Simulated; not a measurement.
# Zr3Ti2N5: one candidate of a structure search, part 3 of 4

The task: take a trial cell of Zr3Ti2N5 to zero force and stress.

DFT PBE, scalar-relativistic, plane waves, PAW.

## (4) Relaxation on the finer mesh

The end of the coarse run is made exact in the group found at a tolerance of 0.06 Å and reduced to its primitive cell. The moments had died out, so spin is switched off.

input.yaml

```yaml
crystal:
  lattice:
    - [1.5791070274, 0.9116978674, 12.8764981686]
    - [-1.5791070274, 0.9116978674, 12.8764981686]
    - [0.0, -1.8233957347, 12.8764981686]
  atoms:
    - { symbol: Zr, position: [0.0965627512, 0.0965627512, 0.0965627512] }
    - { symbol: Zr, position: [0.9034372488, 0.9034372488, 0.9034372488] }
    - { symbol: Zr, position: [0.5, 0.5, 0.5] }
    - { symbol: Ti, position: [0.6970339878, 0.6970339878, 0.6970339878] }
    - { symbol: Ti, position: [0.3029660122, 0.3029660122, 0.3029660122] }
    - { symbol: "N", position: [0.3949029028, 0.3949029028, 0.3949029028] }
    - { symbol: "N", position: [0.0, 0.0, 0.0] }
    - { symbol: "N", position: [0.6050970972, 0.6050970972, 0.6050970972] }
    - { symbol: "N", position: [0.2020622412, 0.2020622412, 0.2020622412] }
    - { symbol: "N", position: [0.7979377588, 0.7979377588, 0.7979377588] }
basis:
  ecutwfc: 420
kpoints:
  mp_grid: { grid: [12, 12, 12] }
hamiltonian:
  xc: pbe
scf:
  occupations: { method: gaussian, width: 0.1 }
output:
  forces: true
  stress: true
  eigenvalues: true
relax:
  adjacent_minimum: "off"
  f_tol: 0.01
  max_steps: 80
  cell: { stress_tol: 0.05 }
```

Command:

```console
$ dft run input.yaml --threads 4 --pin off --max-ram 8192MiB --backend cpu --events-out ev --progress --plain --runs-dir out
```

Log:

```text
Warning: RAYON_NUM_THREADS=4 ignored (pool sized by the plan → 4); use --threads N
basis.fft_grid_basis auto: the FFT boxes are laid along the combinations [[1, 0, -1], [0, 1, -1], [0, 0, 1]] of the cell's own vectors, 3.158, 3.158 and 13.005 Å long. The dense box has 24×24×90 points. Along the cell's own vectors, as sized, it would have 90×90×90, 14.06 times as many. Of the 12 symmetry operations that the crystal satisfies within crystal.symmetry.tolerance (time reversal apart; of a slab, those that keep its plane) the dense box along the cell's own vectors carries 12, and the one as laid loses 8 of those. basis.fft_grid_basis: typed keeps the cell's own vectors: state it where this run's energies or levels are differenced outside the engine with another run's, or held beside a run that keeps those vectors.
Engine: dft, aarch64-unknown-linux-gnu
Pseudopotentials: kind: paw
Pseudopotential: Zr, paw, valence charge 12, recommended cutoff 420 eV (normal), Zr.paw
Pseudopotential: Ti, paw, valence charge 12, recommended cutoff 420 eV (normal), Ti.paw
Pseudopotential: N, paw, valence charge 5, recommended cutoff 420 eV (normal), N.paw
Functional definition: PBE
  parameter kappa = 0.804
  parameter beta = 0.06672455060314922
  exchange = pbe_x(kappa = kappa, mu = beta*pi^2/3)
  correlation = pbe_c(beta = beta)
Crystal: 10 atoms, lattice volume = 111.227 Å³
Basis set: ecut = 420 eV, 2149 PW (Γ), FFT grids on a1−a3, a2−a3, a3, exchange–correlation on 48×48×180 points (8 copies of the dense FFT grid, shifted against one another)
Bands: 53, of which v1, the nominal top of the filled ones, is band 43 counted from 1 (42 counted from 0)
Symmetry: 12 space group operations
Space group: R-3m (ITA 166), of the structure as read, at distance tolerance 4.8e-5 Å
k-points: 189 of 1728
Non-local potential: Zr, projectors of the file, l = 0: 3, l = 1: 2, l = 2: 2, l = 3: 2
Non-local potential: Ti, projectors of the file, l = 0: 3, l = 1: 2, l = 2: 3, l = 3: 1
Non-local potential: N, projectors of the file, l = 0: 2, l = 1: 2, l = 2: 1
PAW form: soft (Blöchl's): semilocal exchange-correlation on the pseudo side does not see the compensation charge
PAW one-centre angular grid: Zr, 590 points (default); XC on 64 Gauss nodes
PAW one-centre angular grid: Ti, 590 points (default); XC on 64 Gauss nodes
PAW one-centre angular grid: N, 110 points (default); XC on 64 Gauss nodes
Initial density: superposition of atomic densities (neutral atoms: chi_scale 0, normalization atom), corrected by the library's trained network
Initial wavefunctions: pseudopotential atomic-orbital guess
Functional: x = pbe(κ = 0.804, μ = 0.2195149727645171), c = pbe(β = 0.06672455060314922)
SCF iter   1: F=—  HF=-19487.701977 eV  |F-HF|=—  |Δ(HF+E_count)|=         —  Δρ=2.17e-3  dr2=1.13e-2  ethr=1.77e-3  ⟨swp⟩=4.5  Hψ=37039  notcnv=0
preconditioner: auto → Kerker (q_TF=auto, 2.609 Å⁻¹)  [metal: Δε(μ)=0.004 eV  Ē_g=8.541 eV  σ=0.100 eV  W_gap=0.02  n_scr=40 (ndim 8)  ℏωp=23.6 eV  f_vac=0.000  D(μ)=3.44/eV (n_scr^D=20)]
SCF iter   2: F=—  HF=-19487.699832 eV  |F-HF|=—  |Δ(HF+E_count)|=   2.14e-3  Δρ=1.21e-3  dr2=7.43e-3  ethr=1.33e-5  ⟨swp⟩=1.9  Hψ=13570  notcnv=0
SCF iter   3: F=—  HF=-19487.699529 eV  |F-HF|=—  |Δ(HF+E_count)|=   3.04e-4  Δρ=2.82e-4  dr2=3.23e-4  ethr=8.74e-6  ⟨swp⟩=1.1  Hψ=9530  notcnv=0
SCF iter   4: F=—  HF=-19487.699498 eV  |F-HF|=—  |Δ(HF+E_count)|=   3.05e-5  Δρ=9.37e-5  dr2=7.38e-5  ethr=3.80e-7  ⟨swp⟩=2.1  Hψ=11768  notcnv=0
SCF iter   5: F=—  HF=-19487.699464 eV  |F-HF|=—  |Δ(HF+E_count)|=   3.46e-5  Δρ=3.74e-5  dr2=5.11e-6  ethr=8.68e-8  ⟨swp⟩=1.5  Hψ=10241  notcnv=0
SCF iter   6: F=—  HF=-19487.699463 eV  |F-HF|=—  |Δ(HF+E_count)|=   3.38e-7  Δρ=1.48e-5  dr2=8.96e-7  ethr=6.01e-9  ⟨swp⟩=2.0  Hψ=13206  notcnv=0
SCF iter   7: F=-19487.699463 eV  HF=-19487.699463 eV  |F-HF|=8.01e-8  |Δ(HF+E_count)|=   5.41e-8  Δρ=4.07e-6  dr2=8.78e-8  ethr=1.18e-10  ⟨swp⟩=8.2  Hψ=39258  notcnv=0
SCF 1 converged in 7 iterations: F = -19487.699463 eV  dr2 = 8.78e-8
relax step   1: F+E_penalty+E_count = -19487.69946327 eV  Δ(F+E_penalty+E_count) = +0.000e0 eV  max|allowed force component| = 7.696e-2 eV/Å  Δτ_max = 0.0000 Å  P = +0.066 GPa  Ω = 111.227 Å³  (7 SCF iters, dr2 threshold 1.00e-7 eV, accepted)
Crystal: 10 atoms, lattice volume = 111.282 Å³
Basis set: ecut = 420 eV, 2143 PW (Γ), FFT grids on a1−a3, a2−a3, a3, exchange–correlation on 48×48×180 points (8 copies of the dense FFT grid, shifted against one another)
Initial density: handed on by an earlier stage of this run
Initial wavefunctions: those handed on with the density
iter 1 solved again at ethr=4.53e-5 eV; its pass at ethr=3.10e-3 eV (dr2=3.85e-2 eV) is discarded
SCF iter   1: F=—  HF=-19487.701156 eV  |F-HF|=—  |Δ(HF+E_count)|=         —  Δρ=1.63e-3  dr2=3.70e-2  ethr=4.53e-5  ⟨swp⟩=1.0  Hψ=36505  notcnv=0
preconditioner: auto → Kerker (q_TF=auto, 2.608 Å⁻¹)  [metal: Δε(μ)=0.009 eV  Ē_g=8.521 eV  σ=0.100 eV  W_gap=0.05  n_scr=40 (ndim 8)  ℏωp=23.6 eV  f_vac=0.000  D(μ)=3.39/eV (n_scr^D=20)]
SCF iter   2: F=—  HF=-19487.700328 eV  |F-HF|=—  |Δ(HF+E_count)|=   8.28e-4  Δρ=8.69e-4  dr2=1.57e-2  ethr=4.35e-5  ⟨swp⟩=1.0  Hψ=10017  notcnv=0
SCF iter   3: F=—  HF=-19487.699728 eV  |F-HF|=—  |Δ(HF+E_count)|=   6.00e-4  Δρ=1.93e-4  dr2=3.86e-4  ethr=1.85e-5  ⟨swp⟩=1.0  Hψ=10022  notcnv=0
SCF iter   4: F=—  HF=-19487.699698 eV  |F-HF|=—  |Δ(HF+E_count)|=   2.99e-5  Δρ=7.59e-5  dr2=1.97e-5  ethr=4.54e-7  ⟨swp⟩=1.2  Hψ=10084  notcnv=0
SCF iter   5: F=—  HF=-19487.699660 eV  |F-HF|=—  |Δ(HF+E_count)|=   3.83e-5  Δρ=3.23e-5  dr2=1.03e-6  ethr=2.32e-8  ⟨swp⟩=2.0  Hψ=12740  notcnv=0
SCF iter   6: F=-19487.699660 eV  HF=-19487.699660 eV  |F-HF|=3.85e-8  |Δ(HF+E_count)|=   1.93e-7  Δρ=7.35e-6  dr2=7.98e-8  ethr=4.35e-10  ⟨swp⟩=8.3  Hψ=40147  notcnv=0
the search or the solves at the SCF's close seem to have found levels that the self-consistency loop had missed (the run counts 2). By its estimate they hold under 1e-12 electrons; where the run keeps them, the occupations were computed again with them
SCF 2 converged in 6 iterations: F = -19487.699660 eV  dr2 = 7.98e-8
relax step   2: F+E_penalty+E_count = -19487.69965987 eV  Δ(F+E_penalty+E_count) = -1.966e-4 eV  max|allowed force component| = 3.101e-2 eV/Å  Δτ_max = 0.0077 Å  P = -0.107 GPa  Ω = 111.282 Å³  energy of the carried Pulay correction = -1.381e-4 eV  (6 SCF iters, dr2 threshold 3.70e-7 eV, accepted)
Crystal: 10 atoms, lattice volume = 111.238 Å³
iter 1 solved again at ethr=6.17e-6 eV; its pass at ethr=3.10e-3 eV (dr2=5.24e-3 eV) is discarded
SCF iter   1: F=—  HF=-19487.700475 eV  |F-HF|=—  |Δ(HF+E_count)|=         —  Δρ=6.52e-4  dr2=5.13e-3  ethr=6.17e-6  ⟨swp⟩=1.0  Hψ=35765  notcnv=0
preconditioner: auto → Kerker (q_TF=auto, 2.609 Å⁻¹)  [metal: Δε(μ)=0.007 eV  Ē_g=8.536 eV  σ=0.100 eV  W_gap=0.04  n_scr=40 (ndim 8)  ℏωp=23.6 eV  f_vac=0.000  D(μ)=3.44/eV (n_scr^D=20)]
SCF iter   2: F=—  HF=-19487.700379 eV  |F-HF|=—  |Δ(HF+E_count)|=   9.59e-5  Δρ=3.44e-4  dr2=2.08e-3  ethr=6.04e-6  ⟨swp⟩=1.0  Hψ=10017  notcnv=0
SCF iter   3: F=—  HF=-19487.700314 eV  |F-HF|=—  |Δ(HF+E_count)|=   6.53e-5  Δρ=6.43e-5  dr2=4.84e-5  ethr=2.45e-6  ⟨swp⟩=1.0  Hψ=10019  notcnv=0
SCF iter   4: F=—  HF=-19487.700277 eV  |F-HF|=—  |Δ(HF+E_count)|=   3.66e-5  Δρ=2.61e-5  dr2=2.48e-6  ethr=5.70e-8  ⟨swp⟩=1.1  Hψ=10043  notcnv=0
iter 5 did not close the SCF: its close was put off for the readings that it lacked (scf_convergence_deferred on its scf_iter line)
SCF iter   5: F=-19487.700277 eV  HF=-19487.700277 eV  |F-HF|=1.02e-7  |Δ(HF+E_count)|=   2.57e-7  Δρ=8.89e-6  dr2=1.42e-7  ethr=2.92e-9  ⟨swp⟩=2.0  Hψ=12391  notcnv=0
SCF iter   6: F=-19487.700277 eV  HF=-19487.700277 eV  |F-HF|=1.13e-8  |Δ(HF+E_count)|=   1.92e-8  Δρ=2.44e-6  dr2=1.59e-8  ethr=1.67e-10  ⟨swp⟩=4.1  Hψ=35104  notcnv=0
SCF 3 converged in 6 iterations: F = -19487.700277 eV  dr2 = 1.59e-8
relax step   3: F+E_penalty+E_count = -19487.70027684 eV  Δ(F+E_penalty+E_count) = -6.170e-4 eV  max|allowed force component| = 2.755e-2 eV/Å  Δτ_max = 0.0018 Å  P = +0.001 GPa  Ω = 111.238 Å³  energy of the carried Pulay correction = -2.646e-5 eV  (6 SCF iters, dr2 threshold 2.61e-7 eV, accepted)
[... 10 lines left out ...]
relax step   4: F+E_penalty+E_count = -19487.70037430 eV  Δ(F+E_penalty+E_count) = -9.745e-5 eV  max|allowed force component| = 1.175e-2 eV/Å  Δτ_max = 0.0040 Å  P = -0.043 GPa  Ω = 111.252 Å³  energy of the carried Pulay correction = -6.230e-5 eV  (6 SCF iters, dr2 threshold 4.74e-8 eV, accepted)
[... 10 lines left out ...]
relax step   5: F+E_penalty+E_count = -19487.70044430 eV  Δ(F+E_penalty+E_count) = -7.000e-5 eV  max|allowed force component| = 7.376e-4 eV/Å  Δτ_max = 0.0012 Å  P = -0.002 GPa  Ω = 111.233 Å³  energy of the carried Pulay correction = -1.518e-5 eV  (6 SCF iters, dr2 threshold 8.62e-9 eV, accepted)
Initial wavefunctions: pseudopotential atomic-orbital guess (no wavefunctions were taken with the density)
iter 1 solved again at ethr=3.94e-7 eV; its pass at ethr=3.10e-3 eV (dr2=3.35e-4 eV) is discarded
SCF iter   1: F=—  HF=-19487.700511 eV  |F-HF|=—  |Δ(HF+E_count)|=         —  Δρ=4.53e-6  dr2=6.71e-9  ethr=3.94e-7  ⟨swp⟩=3.1  Hψ=58213  notcnv=0
eigensolver tolerance schedule: the retry pair's looser diagonalisation over-reported the residual by 49968.25 of it (diagonalisation noise at an unbounded share of the residual, at the tolerance the schedule requests for it); recorded, not acted on — ethr = c·dr2/N_el stays at c = 1.0e-1
preconditioner: auto → Kerker (q_TF=auto, 2.609 Å⁻¹)  [metal: Δε(μ)=0.008 eV  Ē_g=8.531 eV  σ=0.100 eV  W_gap=0.05  n_scr=40 (ndim 8)  ℏωp=23.6 eV  f_vac=0.000  D(μ)=3.44/eV (n_scr^D=20)]
SCF iter   2: F=—  HF=-19487.700481 eV  |F-HF|=—  |Δ(HF+E_count)|=   3.02e-5  Δρ=2.19e-6  dr2=8.07e-10  ethr=7.89e-12  ⟨swp⟩=3.9  Hψ=26551  notcnv=0
SCF iter   3: F=—  HF=-19487.700481 eV  |F-HF|=—  |Δ(HF+E_count)|=   2.28e-9  Δρ=1.01e-6  dr2=2.49e-10  ethr=1.00e-12  ⟨swp⟩=2.6  Hψ=14349  notcnv=0
iter 4 did not close the SCF: its close was put off for the readings that it lacked (scf_convergence_deferred on its scf_iter line)
SCF iter   4: F=-19487.700481 eV  HF=-19487.700481 eV  |F-HF|=5.09e-11  |Δ(HF+E_count)|=  6.26e-10  Δρ=1.17e-7  dr2=4.87e-11  ethr=1.00e-12  ⟨swp⟩=2.2  Hψ=14330  notcnv=0
iter 5 did not close the SCF: its close was put off for the readings that it lacked (scf_convergence_deferred on its scf_iter line)
SCF iter   5: F=-19487.700481 eV  HF=-19487.700481 eV  |F-HF|=1.46e-11  |Δ(HF+E_count)|=  7.28e-12  Δρ=6.68e-8  dr2=1.55e-11  ethr=1.00e-12  ⟨swp⟩=1.0  Hψ=10017  notcnv=0
iter 6 did not close the SCF: its close was put off for the readings that it lacked (scf_convergence_deferred on its scf_iter line)
SCF iter   6: F=-19487.700481 eV  HF=-19487.700481 eV  |F-HF|=3.64e-12  |Δ(HF+E_count)|=    0.00e0  Δρ=4.08e-8  dr2=3.33e-12  ethr=1.00e-12  ⟨swp⟩=1.0  Hψ=10017  notcnv=0
iter 7 did not close the SCF: its close was put off for the readings that it lacked (scf_convergence_deferred on its scf_iter line)
SCF iter   7: F=-19487.700481 eV  HF=-19487.700481 eV  |F-HF|=3.64e-12  |Δ(HF+E_count)|=  3.64e-12  Δρ=1.55e-8  dr2=3.60e-13  ethr=1.00e-12  ⟨swp⟩=1.0  Hψ=10017  notcnv=0
SCF iter   8: F=-19487.700481 eV  HF=-19487.700481 eV  |F-HF|=0.00e0  |Δ(HF+E_count)|=  3.64e-12  Δρ=6.83e-9  dr2=6.73e-14  ethr=1.00e-12  ⟨swp⟩=2.0  Hψ=22364  notcnv=0
SCF 6 converged in 8 iterations: F = -19487.700481 eV  dr2 = 6.73e-14
relax step   6: F+E_penalty+E_count = -19487.70048066 eV  Δ(F+E_penalty+E_count) = -3.636e-5 eV  max|allowed force component| = 7.169e-4 eV/Å  Δτ_max = 0.0000 Å  P = -0.002 GPa  Ω = 111.233 Å³  stress off target by 1.12e-2 GPa  SCF on the basis re-selected at this cell (its energy is not comparable with the rows above)  (8 SCF iters)
basis re-selected at this cell: Δ(F+E_penalty+E_count) = -3.636e-5 eV, ΔP = -0.000 GPa vs the last step (what re-selecting the basis moved, of the pressure what is left beyond the Pulay correction that the steps carried, after the strain that the cell walked since its last selection, with what the two solves' SCF thresholds leave and, on support functions, any second-order correction that the steps lacked; it is no measure of the basis error at this ecutwfc). This SCF's stress stands 1.12e-2 GPa from its target on what of the cell is left free (relax.cell.stress_tol is 5.00e-2 GPa) and its largest allowed force component is 7.17e-4 eV/Å (relax.f_tol is 1.00e-2 eV/Å): within both
SCF converged after 8 iterations
Free energy (F): -19487.700481 eV
Harris-Foulkes:  -19487.700481 eV  (|F-HF|=0.00e0)
Internal energy: -19487.683265 eV  (E = F + TS)
E sigma→0 (E₀):  -19487.691873 eV
Entropy (-TS):   -0.017215 eV (-1.722 meV/atom)
Fermi energy:    17.314790 eV
--- Per-component energies (eV) ---
  E_band       = -270.193378
  E_kinetic    = 2213.641200
  E_local      = -3664.810512  (includes V_loc(G=0)·N_el)
  E_nonlocal   = 472.220430
  E_hartree    = 1297.360817
  E_xc         = -991.980248
  E_vxc        = -1214.535762  (∫ρ·V_xc dr)
  E_paw        = -11588.849365  (= ΣΔE_a)
  E_vpaw       = -671.431098  (= ΣTr[D̂ρ^β])
  E_aug_tail   = 0.000739  (compensation charges beyond the density's cutoff)
  E_ewald      = -7225.266326
  E_smearing   = -0.017215  (= −TS)
  E_closure    = 0.000000  (closes the sum)
  Σ components = -19487.700481   (vs F -19487.700481, Δ=0.00e0)
--- Forces (eV/Å), atoms counted from 1 ---
  atom   1  Zr    -0.00000000    -0.00000000    -0.00041527
  atom   2  Zr     0.00000000     0.00000000     0.00041527
  atom   3  Zr    -0.00000000    -0.00000000    -0.00000000
  atom   4  Ti    -0.00000000     0.00000000     0.00035387
  atom   5  Ti     0.00000000    -0.00000000    -0.00035387
  atom   6  N     -0.00000000     0.00000000     0.00071693
  atom   7  N     -0.00000000     0.00000000     0.00000000
  atom   8  N     -0.00000000    -0.00000000    -0.00071693
  atom   9  N     -0.00000000     0.00000000     0.00040153
  atom  10  N      0.00000000    -0.00000000    -0.00040153
  max |Σ_I F_I| component: 1.14e-18 eV/Å
--- Stress (GPa, compression-positive) ---
        0.002501       0.000000      -0.000000
        0.000000       0.002501      -0.000000
       -0.000000      -0.000000      -0.011182
  P = ⅓ Tr σ = -0.0021 GPa (-0.021 kbar)
--- Band table (eV; the first three rows and the last of 189) ---
  k-point 0: bands = ["-40.5593", "-40.5091", "-32.1968", "-32.1547", "-32.1021", "-17.0033", "-16.7119", "-16.6836", "-16.6836", "-16.6451", "-16.6451", "-10.8853", "-10.4884", "-10.0469", "-9.8378", "-9.8378", "-9.8150", "-9.8150", "-9.7855", "-9.7855", "0.8069", "1.5556", "1.5701", "2.8772", "2.9325", "9.9803", "10.0834", "11.9696", "11.9696", "11.9770", "11.9770", "12.5609", "12.5970", "13.3276", "13.3276", "13.3660", "13.3660", "14.9394", "14.9394", "15.0346", "16.7487", "16.7487", "16.7970", "17.5769", "17.6776", "17.6776", "17.6913", "17.7949", "17.7949", "18.5102", "18.5102", "19.1361", "19.1821"]
  k-point 1: bands = ["-40.5563", "-40.5076", "-32.1870", "-32.1463", "-32.0952", "-16.9963", "-16.7332", "-16.6903", "-16.6833", "-16.6629", "-16.6470", "-10.8574", "-10.4776", "-10.0576", "-9.9087", "-9.8812", "-9.8604", "-9.8537", "-9.8303", "-9.7934", "0.9241", "1.6067", "1.6618", "2.8277", "2.8670", "10.1022", "10.1785", "11.9304", "11.9427", "12.1241", "12.1301", "12.1649", "12.3868", "13.0998", "13.2941", "13.5461", "13.6144", "14.2902", "14.6472", "14.6893", "16.7372", "16.8684", "16.9921", "17.2132", "17.5716", "17.5900", "18.1709", "18.2190", "18.2774", "18.5733", "18.7321", "18.9033", "19.0492"]
  k-point 2: bands = ["-40.5479", "-40.5037", "-32.1599", "-32.1232", "-32.0764", "-16.9780", "-16.7885", "-16.7137", "-16.7076", "-16.6815", "-16.6533", "-10.7809", "-10.4616", "-10.1632", "-10.0980", "-10.0348", "-9.9640", "-9.9162", "-9.8718", "-9.8203", "1.2368", "1.8029", "1.8371", "2.6593", "2.7334", "10.3866", "10.5071", "11.5230", "11.8705", "12.0000", "12.0444", "12.3785", "12.4132", "12.7775", "12.9518", "13.4488", "13.5819", "13.7329", "14.0605", "14.0901", "16.0314", "16.7899", "17.3601", "17.6579", "17.7553", "17.8387", "17.9553", "18.5989", "18.6350", "18.8575", "18.9631", "19.1289", "19.5530"]
  k-point 188: bands = ["-40.5593", "-40.5091", "-32.1968", "-32.1547", "-32.1021", "-17.0033", "-16.7119", "-16.6836", "-16.6836", "-16.6451", "-16.6451", "-10.8859", "-10.4872", "-10.0476", "-9.8378", "-9.8378", "-9.8150", "-9.8150", "-9.7855", "-9.7855", "0.9531", "1.0799", "2.2421", "2.2971", "3.1726", "9.6166", "11.1132", "11.1169", "11.7897", "11.7897", "12.4966", "12.4966", "12.5237", "12.5237", "13.9271", "14.2267", "14.2267", "14.3489", "14.4626", "14.4626", "16.8361", "16.8361", "17.0596", "17.2453", "17.3705", "17.3705", "18.2302", "18.3631", "18.3631", "18.3842", "18.5889", "18.5889", "19.0471"]
--- Relaxed structure (5 steps of the walk, 5 accepted, 1 SCFs on fresh bases) ---
  F+E_penalty+E_count = -19487.70048066 eV   max|allowed force component| = 7.169e-4 eV/Å   (the final SCF, on the basis selected at the relaxed cell)
  cell:  # Å, volume = 111.2333 Å³
    - [1.5796884677276006, 0.9120335620949337, 12.867709772185833]
    - [-1.5796884677276006, 0.9120335620949337, 12.867709772185833]
    - [-1.4977511562786875e-19, -1.8240671241399002, 12.867709772189375]
  atoms:
    - { symbol: Zr, position: [0.09642705601294577, 0.09642705601294577, 0.09642705601294575] }
    - { symbol: Zr, position: [0.9035729439870546, 0.9035729439870546, 0.9035729439870546] }
    - { symbol: Zr, position: [0.5, 0.5, 0.5] }
    - { symbol: Ti, position: [0.6971346548535359, 0.6971346548535359, 0.697134654853536] }
    - { symbol: Ti, position: [0.3028653451464644, 0.3028653451464644, 0.30286534514646435] }
    - { symbol: N, position: [0.3947722739111819, 0.3947722739111819, 0.39477227391118186] }
    - { symbol: N, position: [-1.1226677297781003e-21, -1.1226677297781334e-21, -1.1226677297872799e-21] }
    - { symbol: N, position: [0.6052277260888184, 0.6052277260888184, 0.6052277260888185] }
    - { symbol: N, position: [0.20199237869348327, 0.20199237869348327, 0.20199237869348324] }
    - { symbol: N, position: [0.7980076213065167, 0.7980076213065167, 0.7980076213065167] }
```

Wall time 1.8 min (4 threads of Arm Neoverse V1, shared host); peak memory 1.1 GiB.

The steps of the relaxation:

```
step  energy from step 1 (eV/cell)  largest force component (eV/Å)  pressure (GPa)  volume (Å³)
   1                        0.0000                          0.0770            0.07       111.23
   2                       -0.0002                          0.0310           -0.11       111.28
   3                       -0.0008                          0.0275            0.00       111.24
   4                       -0.0009                          0.0117           -0.04       111.25
   5                       -0.0010                          0.0007            0.00       111.23
   6                       -0.0010                          0.0007            0.00       111.23
```

Step 1 is the start. Step 6 repeats the geometry before it on a plane-wave basis chosen anew for that cell, so its energy need not be comparable with the rows above.

Lengths and angles in the start's conventional setting:

|  | before | after | change |
| --- | --- | --- | --- |
| a (Å) | 3.158 | 3.159 | 0.0 % |
| b (Å) | 3.158 | 3.159 | 0.0 % |
| c (Å) | 38.629 | 38.603 | -0.1 % |
| volume (Å³/atom) | 11.12 | 11.12 | 0.0 % |
| shortest distance (Å) | 2.168 | 2.170 | +0.1 % |
| space group (0.01 Å) | R-3m | R-3m | same |

Forces and stress were held to the start's 12 operations: a distortion of lower symmetry was not tested.

(Continued in part 4 of 4.)
